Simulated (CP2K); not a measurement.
# CH6BNO2 (SMILES COB(N)O): BLYP-D3(BJ)/DZVP-MOLOPT-SR-GTH (core potential)

Aim: the energy change on altering one bond length of CH6BNO2 at BLYP-D3(BJ)/DZVP-MOLOPT-SR-GTH (core potential), from 2 runs. 

The calculation is run with CP2K 2026.2.

1 further run of the same task is left out (set aside as unsound or not needed).

## Step 1: The molecule

The species is CH6BNO2 (11 atoms), meant as a singlet with charge 0. As SMILES, `COB(N)O`. The shape is that of a PBE0-D4/def2-TZVP optimisation. This is one conformer, not always the lowest.

Bond lengths: C1–O2 1.404 Å, O2–B3 1.375 Å, B3–N4 1.409 Å, B3–O5 1.372 Å, C1–H6 1.096 Å, C1–H7 1.091 Å, C1–H8 1.096 Å, N4–H9 1.002 Å, N4–H10 1.003 Å, O5–H11 0.959 Å. Some angles: C1–O2–B3 120.9°, O2–B3–N4 123.5°, O2–B3–O5 117.8°, N4–B3–O5 118.7°, O2–C1–H6 111.6°, O2–C1–H7 108.2°, O2–C1–H8 111.6°, B3–N4–H9 124.4°, B3–N4–H10 121.1°, B3–O5–H11 111.1°.

## Step 2: The energy at BLYP-D3(BJ)/DZVP-MOLOPT-SR-GTH (core potential)

Contents of calc.inp:

```
&GLOBAL
  PROJECT calc
  RUN_TYPE ENERGY
  PRINT_LEVEL MEDIUM
&END GLOBAL

&FORCE_EVAL
  METHOD QUICKSTEP
  &DFT
    BASIS_SET_FILE_NAME BASIS_MOLOPT
    POTENTIAL_FILE_NAME GTH_POTENTIALS
    CHARGE 0
    MULTIPLICITY 1
    &QS
      METHOD GPW
      EPS_DEFAULT 1.0E-10
    &END QS
    &MGRID
      CUTOFF 400
      REL_CUTOFF 50
      NGRIDS 4
    &END MGRID
    &POISSON
      PERIODIC NONE
      POISSON_SOLVER MULTIPOLE
    &END POISSON
    &SCF
      SCF_GUESS ATOMIC
      EPS_SCF 1.0E-06
      MAX_SCF 150
      ADDED_MOS 3
      &DIAGONALIZATION
        ALGORITHM STANDARD
      &END DIAGONALIZATION
      &MIXING
        METHOD BROYDEN_MIXING
        ALPHA 0.3
        NBUFFER 8
      &END MIXING
    &END SCF
    &XC
      &XC_FUNCTIONAL BLYP
      &END XC_FUNCTIONAL
      &VDW_POTENTIAL
        POTENTIAL_TYPE PAIR_POTENTIAL
        &PAIR_POTENTIAL
          TYPE DFTD3(BJ)
          PARAMETER_FILE_NAME dftd3.dat
          REFERENCE_FUNCTIONAL BLYP
          R_CUTOFF 15
        &END PAIR_POTENTIAL
      &END VDW_POTENTIAL
    &END XC
    &PRINT
      &MOMENTS
        PERIODIC F
        REFERENCE COM
        MAX_MOMENT 1
      &END MOMENTS
      &MO ON
        ENERGIES T
        OCCUPATION_NUMBERS T
        NDIGITS 6
        &EACH
          QS_SCF 0
        &END EACH
        ADD_LAST NUMERIC
      &END MO
      &HIRSHFELD OFF
      &END HIRSHFELD
    &END PRINT
  &END DFT
  &SUBSYS
    &CELL
      ABC [angstrom] 11 9.9 11.4
      PERIODIC NONE
    &END CELL
    &COORD
      SCALED T
      C    0.59791818   0.56184343   0.60479386
      O    0.49244545   0.48617677   0.58275877
      B    0.47450909   0.42464141   0.47601316
      N    0.55812727   0.43219697   0.38256579
      O    0.36932727   0.35227778   0.46053947
      H    0.60590000   0.64772222   0.54456579
      H    0.59254545   0.60093434   0.69408333
      H    0.68004545   0.49966162   0.59759211
      H    0.63706364   0.48252020   0.38579386
      H    0.54170909   0.38583333   0.30591667
      H    0.31995455   0.35450000   0.52985526
    &END COORD
    &KIND C
      BASIS_SET DZVP-MOLOPT-SR-GTH-q4
      POTENTIAL GTH-BLYP-q4
    &END KIND
    &KIND O
      BASIS_SET DZVP-MOLOPT-SR-GTH-q6
      POTENTIAL GTH-BLYP-q6
    &END KIND
    &KIND B
      BASIS_SET DZVP-MOLOPT-SR-GTH-q3
      POTENTIAL GTH-BLYP-q3
    &END KIND
    &KIND N
      BASIS_SET DZVP-MOLOPT-SR-GTH-q5
      POTENTIAL GTH-BLYP-q5
    &END KIND
    &KIND H
      BASIS_SET DZVP-MOLOPT-SR-GTH-q1
      POTENTIAL GTH-BLYP-q1
    &END KIND
  &END SUBSYS
&END FORCE_EVAL
```

Command:

```console
$ OMP_NUM_THREADS=1 cp2k.psmp -i calc.inp -o calc.out
```

What it wrote:

```text
CP2K| version string:                                       CP2K version 2026.2
[...]
 GLOBAL| Method name                                                        CP2K
[...]
 GLOBAL| Run type                                                         ENERGY
[...]
 DFT| Spin restricted Kohn-Sham (RKS) calculation                            RKS
 DFT| Multiplicity                                                             1
[...]
 DFT| Charge                                                                   0
[...]
 FUNCTIONAL| BECKE88:
 FUNCTIONAL| LYP:
[...]
 QS| Method:                                                                 GPW
[...]
 QS| Density cutoff [a.u.]:                                                200.0
[...]
 QS| Relative density cutoff [a.u.]:                                        25.0
[...]
                             - Atoms:                                         11
[...]
                             - Spherical basis functions:                     95
[...]
 Number of electrons:                                                         30
[...]
     1 NoMix/Diag. 0.30E+00    1.1     1.43432952       -53.2859569098 -5.33E+01
[...]
    23 Broy./Diag. 0.30E+00    1.6     0.00000078       -54.1306554486  8.77E-06
  *** SCF run converged in    23 steps ***
[...]
  Overlap energy of the core charge distribution:               0.00000359719197
  Self energy of the core charge distribution:               -136.17142098511272
  Core Hamiltonian energy:                                     40.91415738737378
  Hartree energy:                                              55.71730838584017
  Exchange-correlation energy:                                -14.57727287602865
  Dispersion energy:                                           -0.01343095787958
  Total energy:                                               -54.13065544861500
[...]
                     Mulliken Population Analysis
 #  Atom  Element  Kind  Atomic population                           Net charge
       1     C        1          4.134027                             -0.134027
       2     O        2          6.179755                             -0.179755
       3     B        3          2.782121                              0.217879
       4     N        4          5.152689                             -0.152689
       5     O        2          6.273700                             -0.273700
       6     H        5          0.932437                              0.067563
       7     H        5          0.927091                              0.072909
       8     H        5          0.932680                              0.067320
       9     H        5          0.918571                              0.081429
      10     H        5          0.901699                              0.098301
      11     H        5          0.865231                              0.134769
 # Total charge                             30.000000                  0.000000
[...]
 ENERGY| Total FORCE_EVAL ( QS ) energy [hartree]            -54.130655448615002
[...]
```

It took 35 s on 1 thread of Arm Neoverse V2, shared host; peak memory 1.7 GiB.

## Step 3: The distorted shape

Contents of job.inp:

```
&GLOBAL
  PROJECT_NAME job
  RUN_TYPE ENERGY
  PRINT_LEVEL MEDIUM
&END GLOBAL

&FORCE_EVAL
  METHOD Quickstep
  &DFT
    BASIS_SET_FILE_NAME BASIS_MOLOPT
    POTENTIAL_FILE_NAME GTH_POTENTIALS
    &QS
      METHOD GPW
      EPS_DEFAULT 1.0E-10
    &END QS
    # real-space grids
    &MGRID
      CUTOFF 400
      REL_CUTOFF 50
      NGRIDS 4
    &END MGRID
    &POISSON
      PERIODIC NONE
      POISSON_SOLVER MULTIPOLE
    &END POISSON
    # self-consistent field
    &SCF
      SCF_GUESS ATOMIC
      EPS_SCF 1.0E-06
      MAX_SCF 100
      ADDED_MOS 5
      &DIAGONALIZATION
        ALGORITHM STANDARD
      &END DIAGONALIZATION
      &MIXING
        METHOD BROYDEN_MIXING
        ALPHA 0.3
        NBUFFER 8
      &END MIXING
    &END SCF
    &XC
      &XC_FUNCTIONAL BLYP
      &END XC_FUNCTIONAL
      &VDW_POTENTIAL
        POTENTIAL_TYPE PAIR_POTENTIAL
        &PAIR_POTENTIAL
          TYPE DFTD3(BJ)
          PARAMETER_FILE_NAME dftd3.dat
          REFERENCE_FUNCTIONAL BLYP
          R_CUTOFF 15
        &END PAIR_POTENTIAL
      &END VDW_POTENTIAL
    &END XC
    # extra output
    &PRINT
      &MOMENTS
        PERIODIC F
        REFERENCE COM
        MAX_MOMENT 1
      &END MOMENTS
      &MO ON
        ENERGIES T
        OCCUPATION_NUMBERS T
        NDIGITS 6
        &EACH
          QS_SCF 0
        &END EACH
        ADD_LAST NUMERIC
      &END MO
      &HIRSHFELD OFF
      &END HIRSHFELD
    &END PRINT
  &END DFT
  &SUBSYS
    # vacuum box
    &CELL
      ABC 11.2 9.9 12.3
      PERIODIC NONE
    &END CELL
    &COORD
      UNIT bohr
      C     -0.0422505     1.4962077     3.7453616
      O     -2.2347107     0.0806138     3.2706624
      B     -2.6075537    -1.0706073     0.9710547
      N      0.5211865    -0.8161727    -2.6526086
      O     -4.7939668    -2.4244071     0.6377070
      H      0.1236675     3.1028528     2.4478756
      H     -0.1539333     2.2275317     5.6689138
      H      1.6649281     0.3328923     3.5902151
      H      2.1620357     0.1252888    -2.5830666
      H      0.1799019    -1.6835570    -4.3038512
      H     -5.8202771    -2.3828331     2.1309686
    &END COORD
    &TOPOLOGY
      &CENTER_COORDINATES
      &END CENTER_COORDINATES
    &END TOPOLOGY
    &KIND C
      BASIS_SET DZVP-MOLOPT-SR-GTH-q4
      POTENTIAL GTH-BLYP-q4
    &END KIND
    &KIND O
      BASIS_SET DZVP-MOLOPT-SR-GTH-q6
      POTENTIAL GTH-BLYP-q6
    &END KIND
    &KIND B
      BASIS_SET DZVP-MOLOPT-SR-GTH-q3
      POTENTIAL GTH-BLYP-q3
    &END KIND
    &KIND N
      BASIS_SET DZVP-MOLOPT-SR-GTH-q5
      POTENTIAL GTH-BLYP-q5
    &END KIND
    &KIND H
      BASIS_SET DZVP-MOLOPT-SR-GTH-q1
      POTENTIAL GTH-BLYP-q1
    &END KIND
  &END SUBSYS
&END FORCE_EVAL
```

Command:

```console
$ OMP_NUM_THREADS=1 cp2k.psmp job.inp > job.out
```

What it wrote, shortened:

```text
CP2K| version string:                                       CP2K version 2026.2
[...]
 GLOBAL| Method name                                                        CP2K
[...]
 GLOBAL| Run type                                                         ENERGY
[...]
 DFT| Spin restricted Kohn-Sham (RKS) calculation                            RKS
 DFT| Multiplicity                                                             1
[...]
 DFT| Charge                                                                   0
[...]
 FUNCTIONAL| BECKE88:
 FUNCTIONAL| LYP:
[...]
 QS| Method:                                                                 GPW
[...]
 QS| Density cutoff [a.u.]:                                                200.0
[...]
 QS| Relative density cutoff [a.u.]:                                        25.0
[...]
                             - Atoms:                                         11
[...]
                             - Spherical basis functions:                     95
[...]
 Number of electrons:                                                         30
[...]
     1 NoMix/Diag. 0.30E+00    1.2     1.53993745       -53.0904496125 -5.31E+01
[...]
    27 Broy./Diag. 0.30E+00    1.6     0.00000082       -53.9568564589 -5.04E-06
  *** SCF run converged in    27 steps ***
[...]
  Overlap energy of the core charge distribution:               0.00000261587952
  Self energy of the core charge distribution:               -136.17142098511272
  Core Hamiltonian energy:                                     40.28306616345498
  Hartree energy:                                              56.28667711619373
  Exchange-correlation energy:                                -14.34282413406446
  Dispersion energy:                                           -0.01235723520826
  Total energy:                                               -53.95685645885720
[...]
                     Mulliken Population Analysis
 #  Atom  Element  Kind  Atomic population                           Net charge
       1     C        1          4.098408                             -0.098408
       2     O        2          6.120701                             -0.120701
       3     B        3          2.645039                              0.354961
[...]
 ENERGY| Total FORCE_EVAL ( QS ) energy [hartree]            -53.956856458857196
[...]
```

It took 42 s on 1 thread of Arm Neoverse V2, shared host; peak memory 1.8 GiB.

## Step 4: Outcome

Level: BLYP-D3(BJ)/DZVP-MOLOPT-SR-GTH (core potential).

```
                                                         quantity          value
                                        first shape: total energy   -54.13066 Eh
                                       first shape: dipole moment         1.81 D
                                         first shape: HOMO energy       -5.97 eV
                                         first shape: LUMO energy        2.02 eV
                                       first shape: HOMO–LUMO gap        7.99 eV
                                   first shape: dispersion energy  -35.26 kJ/mol
                                    distorted shape: total energy   -53.95686 Eh
                                   distorted shape: dipole moment         3.42 D
                                     distorted shape: HOMO energy       -3.88 eV
                                     distorted shape: LUMO energy       -2.86 eV
                                   distorted shape: HOMO–LUMO gap        1.03 eV
                               distorted shape: dispersion energy  -32.44 kJ/mol
energy change with the B3–N4 bond stretched from 1.409 to 2.537 Å       4.729 eV
```

With the B3–N4 bond stretched from 1.409 to 2.537 Å the energy rises by 4.73 eV (456 kJ/mol). The first shape isn't relaxed at this level, so the change isn't measured from a minimum. A restricted reference can't describe the breaking bond well at this length.
